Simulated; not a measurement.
**BaH4: what a guessed cell relaxes into**

The task: take a trial cell of BaH4 to zero force and stress.

Method: DFT PBE, scalar-relativistic, plane waves, PAW.

## 1. Starting point

The structure is trigonal, space group P3m1 (No. 156). Conventional cell: a = 4.964 Å, b = 4.964 Å, c = 6.501 Å, α = 90.00°, β = 90.00°, γ = 120.00°. Ba (site symmetry 3m) has 6 H at 2.74 to 2.98 Å in its first shell of neighbours. H (site symmetry m) has 4 H at 2.22 to 2.75 Å and 1 Ba at 2.74 Å in its first shell of neighbours. H (site symmetry 3m) has 6 H at 2.96 Å and 3 Ba at 2.98 Å in its first shell of neighbours.

Coordinates:

```xyz
5
Lattice="4.9638 0.0000 0.0000 -2.4819 4.2988 0.0000 0.0000 0.0000 6.5011" Properties=species:S:1:pos:R:3 pbc="T T T"
Ba    2.4819    1.4329    0.7606
H     1.3726    2.0734    3.1829
H     2.4819    0.1520    3.1829
H     3.5912    2.0734    3.1829
H     0.0000    0.0000    1.5706
```

The cell is invented: random cell by space group and Wyckoff sites (P3m1, No. 156). Lengths come from tabulated atomic sizes and are only a guess.

## 2. The guess as it stands, on a coarse mesh

The input, input.yaml:

```yaml
crystal:
  lattice:
    - [4.96378206, 0.0, 0.0]
    - [-2.48189103, 4.29876137, 0.0]
    - [0.0, 0.0, 6.50108129]
  atoms:
    - { symbol: Ba, position: [0.66666667, 0.33333333, 0.11699751] }
    - { symbol: H, position: [0.51768521, 0.48231479, 0.48960203] }
    - { symbol: H, position: [0.51768521, 0.03537042, 0.48960203] }
    - { symbol: H, position: [0.96462958, 0.48231479, 0.48960203] }
    - { symbol: H, position: [0.0, 0.0, 0.24159437] }
basis:
  ecutwfc: 420
kpoints:
  mp_grid: { grid: [6, 6, 4] }
hamiltonian:
  xc: pbe
scf:
  occupations: { method: gaussian, width: 0.1 }
  lower_state_search: "off"
output:
  forces: true
  stress: true
  eigenvalues: true
```

Started as:

```bash
dft run input.yaml --threads 1 --pin off --max-ram 2560MiB --backend cpu --events-out ev --progress --plain --runs-dir out
```

Standard output (excerpt; [...] marks lines left out):

```text
[...]
SCF converged after 7 iterations
Free energy (F): -6008.284100 eV
[...]
E sigma→0 (E₀):  -6008.275357 eV
Entropy (-TS):   -0.017486 eV (-3.497 meV/atom)
Fermi energy:    0.547639 eV
[...]
--- Forces (eV/Å), atoms counted from 1 ---
  atom   1  Ba     0.00000000     0.00000000     1.21850643
  atom   2  H      0.23903157    -0.13800494    -0.08789975
  atom   3  H     -0.00000000     0.27600988    -0.08789975
  atom   4  H     -0.23903157    -0.13800494    -0.08789975
  atom   5  H     -0.00000000    -0.00000000    -0.95460716
[...]
--- Stress (GPa, compression-positive) ---
       -4.423116       0.000000      -0.000000
       -0.000000      -4.423116      -0.000000
       -0.000000      -0.000000      -5.016309
  P = ⅓ Tr σ = -4.6208 GPa (-46.208 kbar)
--- Band table (eV; the first three rows and the last of 24) ---
  k-point 0: bands = ["-27.9952", "-13.1080", "-13.0887", "-13.0887", "-3.3335", "-1.1199", "0.9137", "0.9137", "2.6100", "3.1037", "3.1037", "4.1714"]
[...]
```

It took 2.5 s on 1 thread of AMD EPYC 9R14 (Zen 4), shared host; peak memory 0.4 GiB.

From the probe: pressure -4.6 GPa, largest force 1.22 eV/Å, gap on this mesh none (metal). A cheap, loose relaxation comes first.

## 3. Rough relaxation on the coarse mesh

Edit input.yaml of step 2 so:

```diff
@@ -24 +24,6 @@
   eigenvalues: true
+relax:
+  adjacent_minimum: "off"
+  f_tol: 0.04
+  max_steps: 70
+  cell: { stress_tol: 0.4 }
```

Started as:

```bash
dft run input.yaml --threads 1 --pin off --max-ram 2560MiB --backend cpu --events-out ev --progress --plain --runs-dir out
```

Standard output:

```text
Warning: RAYON_NUM_THREADS=1 ignored (pool sized by the plan → 1); use --threads N
Engine: dft, x86_64-unknown-linux-gnu
Pseudopotentials: kind: paw
Pseudopotential: Ba, paw, valence charge 10, recommended cutoff 420 eV (normal), Ba.paw
Pseudopotential: H, paw, valence charge 1, recommended cutoff 420 eV (normal), H.paw
Functional definition: PBE
  parameter kappa = 0.804
  parameter beta = 0.06672455060314922
  exchange = pbe_x(kappa = kappa, mu = beta*pi^2/3)
  correlation = pbe_c(beta = beta)
Crystal: 5 atoms, lattice volume = 138.721 Å³
Basis set: ecut = 420 eV, 2703 PW (Γ), exchange–correlation on 72×72×90 points (8 copies of the dense FFT grid, shifted against one another)
Bands: 12, of which v1, the nominal top of the filled ones, is band 7 counted from 1 (6 counted from 0)
Symmetry: 6 space group operations
Space group: P3m1 (ITA 156), of the structure as read, at distance tolerance 5.2e-5 Å
k-points: 24 of 144 (time reversal used)
Non-local potential: Ba, projectors of the file, l = 0: 3, l = 1: 2, l = 2: 2, l = 3: 2
Non-local potential: H, projectors of the file, l = 0: 2, l = 1: 1
PAW form: soft (Blöchl's): semilocal exchange-correlation on the pseudo side does not see the compensation charge
PAW one-centre angular grid: Ba, 194 points (default); XC on 64 Gauss nodes
PAW one-centre angular grid: H, 110 points (default); XC on 64 Gauss nodes
Initial density: superposition of atomic densities (neutral atoms: chi_scale 0, normalization atom), corrected by the library's trained network
Initial wavefunctions: pseudopotential atomic-orbital guess
Functional: x = pbe(κ = 0.804, μ = 0.2195149727645171), c = pbe(β = 0.06672455060314922)
SCF iter   1: F=—  HF=-6008.280253 eV  |F-HF|=—  |Δ(HF+E_count)|=         —  Δρ=3.53e-3  dr2=2.82e-2  ethr=1.77e-3  ⟨swp⟩=9.4  Hψ=2601  notcnv=0
preconditioner: auto → LDOS  [metal: Δε(μ)=0.028 eV  Ē_g=4.213 eV  σ=0.100 eV  W_gap=0.16  n_scr=20 (ndim 8)  ℏωp=7.7 eV  f_vac=0.154  D(μ)=3.49/eV (n_scr^D=22)  β→1.0]
SCF iter   2: F=—  HF=-6008.289093 eV  |F-HF|=—  |Δ(HF+E_count)|=   8.84e-3  Δρ=2.24e-3  dr2=1.57e-2  ethr=2.02e-4  ⟨swp⟩=2.7  Hψ=764  notcnv=0
SCF iter   3: F=—  HF=-6008.284000 eV  |F-HF|=—  |Δ(HF+E_count)|=   5.09e-3  Δρ=6.33e-4  dr2=1.24e-3  ethr=1.12e-4  ⟨swp⟩=2.8  Hψ=431  notcnv=0
SCF iter   4: F=—  HF=-6008.284092 eV  |F-HF|=—  |Δ(HF+E_count)|=   9.21e-5  Δρ=1.91e-4  dr2=1.01e-4  ethr=8.88e-6  ⟨swp⟩=2.0  Hψ=359  notcnv=0
SCF iter   5: F=—  HF=-6008.284102 eV  |F-HF|=—  |Δ(HF+E_count)|=   9.91e-6  Δρ=4.31e-5  dr2=6.26e-6  ethr=7.23e-7  ⟨swp⟩=2.9  Hψ=454  notcnv=0
SCF iter   6: F=—  HF=-6008.284100 eV  |F-HF|=—  |Δ(HF+E_count)|=   1.42e-6  Δρ=1.54e-5  dr2=6.57e-7  ethr=4.47e-8  ⟨swp⟩=2.8  Hψ=444  notcnv=0
SCF iter   7: F=-6008.284100 eV  HF=-6008.284100 eV  |F-HF|=4.57e-8  |Δ(HF+E_count)|=   9.44e-8  Δρ=6.43e-6  dr2=9.06e-8  ethr=7.14e-10  ⟨swp⟩=7.8  Hψ=1771  notcnv=0
SCF 1 converged in 7 iterations: F = -6008.284100 eV  dr2 = 9.06e-8
relax step   1: F+E_penalty+E_count = -6008.28410024 eV  Δ(F+E_penalty+E_count) = +0.000e0 eV  max|allowed force component| = 1.218e0 eV/Å  Δτ_max = 0.0000 Å  P = -4.621 GPa  Ω = 138.721 Å³  (7 SCF iters, dr2 threshold 1.00e-7 eV, accepted)
Crystal: 5 atoms, lattice volume = 128.617 Å³
Basis set: ecut = 420 eV, 2511 PW (Γ), exchange–correlation on 72×72×90 points (8 copies of the dense FFT grid, shifted against one another)
Initial density: handed on by an earlier stage of this run
Initial wavefunctions: those handed on with the density
iter 1 solved again at ethr=6.24e-4 eV; its pass at ethr=3.10e-3 eV (dr2=8.73e-2 eV) is discarded
SCF iter   1: F=—  HF=-6008.844095 eV  |F-HF|=—  |Δ(HF+E_count)|=         —  Δρ=6.56e-3  dr2=8.87e-2  ethr=6.24e-4  ⟨swp⟩=1.0  Hψ=2941  notcnv=0
preconditioner: auto → LDOS  [metal: Δε(μ)=0.010 eV  Ē_g=4.730 eV  σ=0.100 eV  W_gap=0.06  n_scr=20 (ndim 8)  ℏωp=8.0 eV  f_vac=0.165  D(μ)=4.09/eV (n_scr^D=22)  β→1.0]
SCF iter   2: F=—  HF=-6008.820532 eV  |F-HF|=—  |Δ(HF+E_count)|=   2.36e-2  Δρ=1.61e-3  dr2=7.79e-3  ethr=6.24e-4  ⟨swp⟩=2.9  Hψ=486  notcnv=0
SCF iter   3: F=—  HF=-6008.820056 eV  |F-HF|=—  |Δ(HF+E_count)|=   4.75e-4  Δρ=7.54e-4  dr2=1.59e-3  ethr=5.56e-5  ⟨swp⟩=2.6  Hψ=580  notcnv=0
SCF iter   4: F=—  HF=-6008.820047 eV  |F-HF|=—  |Δ(HF+E_count)|=   9.65e-6  Δρ=4.04e-4  dr2=3.98e-4  ethr=1.13e-5  ⟨swp⟩=2.0  Hψ=421  notcnv=0
SCF iter   5: F=—  HF=-6008.819979 eV  |F-HF|=—  |Δ(HF+E_count)|=   6.74e-5  Δρ=1.69e-4  dr2=5.71e-5  ethr=2.84e-6  ⟨swp⟩=2.5  Hψ=475  notcnv=0
SCF iter   6: F=—  HF=-6008.819980 eV  |F-HF|=—  |Δ(HF+E_count)|=   1.26e-6  Δρ=8.21e-5  dr2=1.20e-5  ethr=4.08e-7  ⟨swp⟩=2.5  Hψ=436  notcnv=0
SCF iter   7: F=—  HF=-6008.819979 eV  |F-HF|=—  |Δ(HF+E_count)|=   1.35e-6  Δρ=2.47e-5  dr2=1.14e-6  ethr=8.59e-8  ⟨swp⟩=2.6  Hψ=422  notcnv=0
SCF iter   8: F=-6008.819979 eV  HF=-6008.819979 eV  |F-HF|=3.87e-8  |Δ(HF+E_count)|=   8.82e-8  Δρ=6.32e-6  dr2=8.24e-8  ethr=3.57e-9  ⟨swp⟩=6.3  Hψ=1688  notcnv=0
SCF 2 converged in 8 iterations: F = -6008.819979 eV  dr2 = 8.24e-8
relax step   2: F+E_penalty+E_count = -6008.81997901 eV  Δ(F+E_penalty+E_count) = -5.359e-1 eV  max|allowed force component| = 6.146e-1 eV/Å  Δτ_max = 0.1979 Å  P = -3.123 GPa  Ω = 128.617 Å³  energy of the carried Pulay correction = +2.872e-3 eV  (8 SCF iters, dr2 threshold 5.00e-7 eV, accepted)
Crystal: 5 atoms, lattice volume = 117.013 Å³
Basis set: ecut = 420 eV, 2247 PW (Γ), exchange–correlation on 72×72×90 points (8 copies of the dense FFT grid, shifted against one another)
iter 1 solved again at ethr=6.03e-4 eV; its pass at ethr=3.10e-3 eV (dr2=8.44e-2 eV) is discarded
SCF iter   1: F=—  HF=-6009.344372 eV  |F-HF|=—  |Δ(HF+E_count)|=         —  Δρ=6.68e-3  dr2=8.48e-2  ethr=6.03e-4  ⟨swp⟩=1.0  Hψ=2655  notcnv=0
preconditioner: auto → LDOS  [metal: Δε(μ)=0.015 eV  Ē_g=5.077 eV  σ=0.100 eV  W_gap=0.08  n_scr=20 (ndim 8)  ℏωp=8.4 eV  f_vac=0.108  D(μ)=3.81/eV (n_scr^D=22)  β→1.0]
SCF iter   2: F=—  HF=-6009.322541 eV  |F-HF|=—  |Δ(HF+E_count)|=   2.18e-2  Δρ=2.16e-3  dr2=8.38e-3  ethr=6.03e-4  ⟨swp⟩=2.5  Hψ=470  notcnv=0
SCF iter   3: F=—  HF=-6009.321438 eV  |F-HF|=—  |Δ(HF+E_count)|=   1.10e-3  Δρ=9.34e-4  dr2=2.14e-3  ethr=5.99e-5  ⟨swp⟩=2.0  Hψ=530  notcnv=0  defer=1
SCF iter   4: F=—  HF=-6009.321169 eV  |F-HF|=—  |Δ(HF+E_count)|=   2.69e-4  Δρ=5.02e-4  dr2=5.89e-4  ethr=1.53e-5  ⟨swp⟩=2.0  Hψ=322  notcnv=0  defer=1
SCF iter   5: F=—  HF=-6009.321074 eV  |F-HF|=—  |Δ(HF+E_count)|=   9.48e-5  Δρ=2.05e-4  dr2=6.77e-5  ethr=4.20e-6  ⟨swp⟩=2.0  Hψ=357  notcnv=0  defer=1
SCF iter   6: F=—  HF=-6009.321074 eV  |F-HF|=—  |Δ(HF+E_count)|=   4.24e-7  Δρ=5.31e-5  dr2=4.75e-6  ethr=4.84e-7  ⟨swp⟩=2.4  Hψ=408  notcnv=0  defer=1
SCF iter   7: F=—  HF=-6009.321074 eV  |F-HF|=—  |Δ(HF+E_count)|=   1.16e-7  Δρ=2.16e-5  dr2=6.90e-7  ethr=3.39e-8  ⟨swp⟩=2.5  Hψ=471  notcnv=0  defer=1
SCF iter   8: F=-6009.321074 eV  HF=-6009.321074 eV  |F-HF|=4.34e-9  |Δ(HF+E_count)|=   8.37e-8  Δρ=5.09e-6  dr2=5.01e-8  ethr=3.57e-9  ⟨swp⟩=6.2  Hψ=1697  notcnv=0
SCF 3 converged in 8 iterations: F = -6009.321074 eV  dr2 = 5.01e-8
relax step   3: F+E_penalty+E_count = -6009.32107434 eV  Δ(F+E_penalty+E_count) = -5.011e-1 eV  max|allowed force component| = 4.645e-1 eV/Å  Δτ_max = 0.1966 Å  P = -2.799 GPa  Ω = 117.013 Å³  energy of the carried Pulay correction = +6.452e-3 eV  (8 SCF iters, dr2 threshold 5.00e-7 eV, accepted)
[... from here on, the SCF cycles and remarks between the steps are left out ...]
relax step   4: F+E_penalty+E_count = -6009.88560943 eV  Δ(F+E_penalty+E_count) = -5.645e-1 eV  max|allowed force component| = 3.760e-1 eV/Å  Δτ_max = 0.1947 Å  P = -2.540 GPa  Ω = 104.217 Å³  energy of the carried Pulay correction = +1.080e-2 eV  (7 SCF iters, dr2 threshold 5.00e-7 eV, accepted)
relax step   5: F+E_penalty+E_count = -6010.19537727 eV  Δ(F+E_penalty+E_count) = -3.098e-1 eV  max|allowed force component| = 2.179e-1 eV/Å  Δτ_max = 0.1956 Å  P = -1.007 GPa  Ω = 94.199 Å³  energy of the carried Pulay correction = +1.453e-2 eV  (7 SCF iters, dr2 threshold 5.00e-7 eV, accepted)
relax step   6: F+E_penalty+E_count = -6010.33640920 eV  Δ(F+E_penalty+E_count) = -1.410e-1 eV  max|allowed force component| = 3.116e-1 eV/Å  Δτ_max = 0.1775 Å  P = -0.526 GPa  Ω = 86.378 Å³  energy of the carried Pulay correction = +1.768e-2 eV  (6 SCF iters, dr2 threshold 5.00e-7 eV, accepted)
relax step   7: F+E_penalty+E_count = -6010.52492305 eV  Δ(F+E_penalty+E_count) = -1.885e-1 eV  max|allowed force component| = 3.329e-1 eV/Å  Δτ_max = 0.1172 Å  P = -1.080 GPa  Ω = 81.358 Å³  energy of the carried Pulay correction = +1.982e-2 eV  (6 SCF iters, dr2 threshold 5.00e-7 eV, accepted)
relax step   8: F+E_penalty+E_count = -6010.64581889 eV  Δ(F+E_penalty+E_count) = -1.209e-1 eV  max|allowed force component| = 9.165e-2 eV/Å  Δτ_max = 0.1438 Å  P = -0.121 GPa  Ω = 76.110 Å³  energy of the carried Pulay correction = +2.215e-2 eV  (6 SCF iters, dr2 threshold 5.00e-7 eV, accepted)
relax step   9: F+E_penalty+E_count = -6010.64480879 eV  Δ(F+E_penalty+E_count) = +1.010e-3 eV  max|allowed force component| = 1.166e-1 eV/Å  Δτ_max = 0.1070 Å  P = +0.214 GPa  Ω = 74.516 Å³  energy of the carried Pulay correction = +2.288e-2 eV  (5 SCF iters, dr2 threshold 5.00e-7 eV, rejected (line search))
relax step  10: F+E_penalty+E_count = -6010.64927066 eV  Δ(F+E_penalty+E_count) = -3.452e-3 eV  max|allowed force component| = 5.764e-3 eV/Å  Δτ_max = 0.0535 Å  P = -0.022 GPa  Ω = 75.577 Å³  energy of the carried Pulay correction = +2.239e-2 eV  (7 SCF iters, accepted)
Basis set: ecut = 420 eV, 1463 PW (Γ), exchange–correlation on 60×60×72 points (8 copies of the dense FFT grid, shifted against one another)
Initial wavefunctions: pseudopotential atomic-orbital guess (no wavefunctions were taken with the density)
iter 1 solved again at ethr=3.11e-7 eV; its pass at ethr=3.10e-3 eV (dr2=4.36e-5 eV) is discarded
SCF iter   1: F=—  HF=-6010.642053 eV  |F-HF|=—  |Δ(HF+E_count)|=         —  Δρ=5.06e-4  dr2=1.79e-5  ethr=3.11e-7  ⟨swp⟩=3.2  Hψ=3193  notcnv=0
preconditioner: auto → none  [insulator: Δε(μ)=0.329 eV  Ē_g=11.580 eV  σ=0.100 eV  W_gap=0.85  n_scr=8 (ndim 8)  ℏωp=14.8 eV  f_vac=0.000  D(μ)=1.34/eV (n_scr^D=8)  ε∞_Penn≈2.6]
SCF iter   2: F=—  HF=-6010.642206 eV  |F-HF|=—  |Δ(HF+E_count)|=   1.54e-4  Δρ=2.53e-4  dr2=4.00e-6  ethr=1.28e-7  ⟨swp⟩=2.0  Hψ=356  notcnv=0
SCF iter   3: F=—  HF=-6010.642259 eV  |F-HF|=—  |Δ(HF+E_count)|=   5.31e-5  Δρ=1.99e-5  dr2=1.01e-7  ethr=2.86e-8  ⟨swp⟩=2.0  Hψ=364  notcnv=0
SCF iter   4: F=—  HF=-6010.642259 eV  |F-HF|=—  |Δ(HF+E_count)|=   2.88e-7  Δρ=1.81e-6  dr2=1.34e-9  ethr=2.29e-11  ⟨swp⟩=4.9  Hψ=1579  notcnv=0
SCF iter   5: F=-6010.642259 eV  HF=-6010.642259 eV  |F-HF|=3.47e-10  |Δ(HF+E_count)|=   3.52e-9  Δρ=4.67e-7  dr2=5.64e-11  ethr=9.58e-12  ⟨swp⟩=2.8  Hψ=931  notcnv=0
SCF 11 converged in 5 iterations: F = -6010.642259 eV  dr2 = 5.64e-11
relax step  11: F+E_penalty+E_count = -6010.64225903 eV  Δ(F+E_penalty+E_count) = +7.012e-3 eV  max|allowed force component| = 5.776e-3 eV/Å  Δτ_max = 0.0000 Å  P = -0.096 GPa  Ω = 75.577 Å³  stress off target by 1.13e-1 GPa  SCF on the basis re-selected at this cell (its energy is not comparable with the rows above)  (5 SCF iters)
basis re-selected at this cell: Δ(F+E_penalty+E_count) = +7.012e-3 eV, ΔP = -0.074 GPa vs the last step (what re-selecting the basis moved, of the pressure what is left beyond the Pulay correction that the steps carried, after the strain that the cell walked since its last selection, with what the two solves' SCF thresholds leave and, on support functions, any second-order correction that the steps lacked; it is no measure of the basis error at this ecutwfc). The dense FFT grid was sized anew with the basis: this SCF ran on 30×30×36 points, the steps before it on 36×36×45, so part of this shift can come from that change (see relax.cell in the input reference). This SCF's stress stands 1.13e-1 GPa from its target on what of the cell is left free (relax.cell.stress_tol is 4.00e-1 GPa) and its largest allowed force component is 5.78e-3 eV/Å (relax.f_tol is 4.00e-2 eV/Å): within both
SCF converged after 5 iterations
Free energy (F): -6010.642259 eV
Harris-Foulkes:  -6010.642259 eV  (|F-HF|=3.47e-10)
Internal energy: -6010.635573 eV  (E = F + TS)
E sigma→0 (E₀):  -6010.638916 eV
Entropy (-TS):   -0.006686 eV (-1.337 meV/atom)
Fermi energy:    4.302665 eV
--- Per-component energies (eV) ---
  E_band       = -95.611921
  E_kinetic    = 219.158501
  E_local      = -436.934007  (includes V_loc(G=0)·N_el)
  E_nonlocal   = 62.250736
  E_hartree    = 138.816262
  E_xc         = -202.239314
  E_vxc        = -179.854584  (∫ρ·V_xc dr)
  E_paw        = -5227.550854  (= ΣΔE_a)
  E_vpaw       = -37.861042  (= ΣTr[D̂ρ^β])
  E_aug_tail   = -0.004042  (compensation charges beyond the density's cutoff)
  E_ewald      = -564.132857
  E_smearing   = -0.006686  (= −TS)
  E_closure    = 0.000000  (closes the sum)
  Σ components = -6010.642259   (vs F -6010.642259, Δ=0.00e0)
--- Forces (eV/Å), atoms counted from 1 ---
  atom   1  Ba    -0.00000000     0.00000000    -0.00577603
  atom   2  H      0.00000949    -0.00000548     0.00259382
  atom   3  H     -0.00000000     0.00001096     0.00259382
  atom   4  H     -0.00000949    -0.00000548     0.00259382
  atom   5  H     -0.00000000    -0.00000000    -0.00200566
  max |Σ_I F_I| component: 2.36e-7 eV/Å
--- Stress (GPa, compression-positive) ---
       -0.087396       0.000000      -0.000000
        0.000000      -0.087396      -0.000000
       -0.000000      -0.000000      -0.113045
  P = ⅓ Tr σ = -0.0959 GPa (-0.959 kbar)
--- Band table (eV; the first three rows and the last of 24) ---
  k-point 0: bands = ["-23.3318", "-8.6950", "-8.2348", "-8.2348", "-4.3714", "0.7345", "5.7959", "5.7959", "7.2216", "7.2216", "7.8256", "8.9251"]
  k-point 1: bands = ["-23.3273", "-8.9889", "-8.2279", "-8.2279", "-3.6832", "0.7565", "5.4177", "5.4177", "7.2072", "7.2072", "7.7684", "7.9911"]
  k-point 2: bands = ["-23.3228", "-9.2335", "-8.2211", "-8.2211", "-2.9710", "0.7637", "5.1111", "5.1111", "6.9847", "7.2535", "7.2535", "7.6650"]
  k-point 23: bands = ["-23.2375", "-9.0571", "-8.8951", "-8.7027", "-2.5150", "2.3016", "2.5757", "3.3377", "6.9095", "7.9873", "9.7585", "9.7782"]
--- Relaxed structure (10 steps of the walk, 9 accepted, 1 SCFs on fresh bases) ---
  F+E_penalty+E_count = -6010.64225903 eV   max|allowed force component| = 5.776e-3 eV/Å   (the final SCF, on the basis selected at the relaxed cell)
  cell:  # Å, volume = 75.5770 Å³
    - [4.162377450133691, 3.0855963274861506e-33, -1.4205240558996498e-16]
    - [-2.0811887250668457, 3.6047246119552714, 9.515706840182368e-18]
    - [-1.860464912128006e-16, -9.30232456064003e-17, 5.037046757864596]
  atoms:
    - { symbol: Ba, position: [0.6666666666666666, 0.3333333333333333, 0.06551780903721063] }
    - { symbol: H, position: [0.5625579599873384, 0.43744204001266135, 0.5652067638212748] }
    - { symbol: H, position: [0.5625579599873385, 0.1251159199746771, 0.5652067638212748] }
    - { symbol: H, position: [0.8748840800253228, 0.43744204001266135, 0.5652067638212748] }
    - { symbol: H, position: [-7.261572593324454e-17, 3.568806503966161e-18, 0.06625986949896498] }
```

Run time: 27 s. Hardware: 1 thread of AMD EPYC 9R14 (Zen 4), shared host; peak memory 0.47 GiB.

The steps of the relaxation:

```csv
step,E - E(step 1) (eV/cell),largest force component (eV/Å),pressure (GPa),volume (Å³)
1,0.0000,1.2185,-4.62,138.72
2,-0.5359,0.6146,-3.12,128.62
3,-1.0370,0.4645,-2.80,117.01
4,-1.6015,0.3760,-2.54,104.22
5,-1.9113,0.2179,-1.01,94.20
6,-2.0523,0.3116,-0.53,86.38
7,-2.2408,0.3329,-1.08,81.36
8,-2.3617,0.0916,-0.12,76.11
9,-2.3607,0.1166,0.21,74.52
10,-2.3652,0.0058,-0.02,75.58
11,-2.3582,0.0058,-0.10,75.58
```

Step 1 is the start. Step 11 repeats the geometry before it on a plane-wave basis chosen anew for that cell, so its energy need not be comparable with the rows above. Step 9 was tried and not accepted.

|  | before | after | change |
| --- | --- | --- | --- |
| a (Å) | 4.964 | 4.162 | -16.1 % |
| b (Å) | 4.964 | 4.162 | -16.1 % |
| c (Å) | 6.501 | 5.037 | -22.5 % |
| volume (Å³/atom) | 27.74 | 15.12 | -45.5 % |
| shortest distance (Å) | 2.219 | 1.300 | -41.4 % |
| space group (0.01 Å) | P3m1 | P-6m2 | changed |

The run keeps the 6 symmetry operations of the start, so it could not have lowered the symmetry.

(Continued in part 2 of 2.)
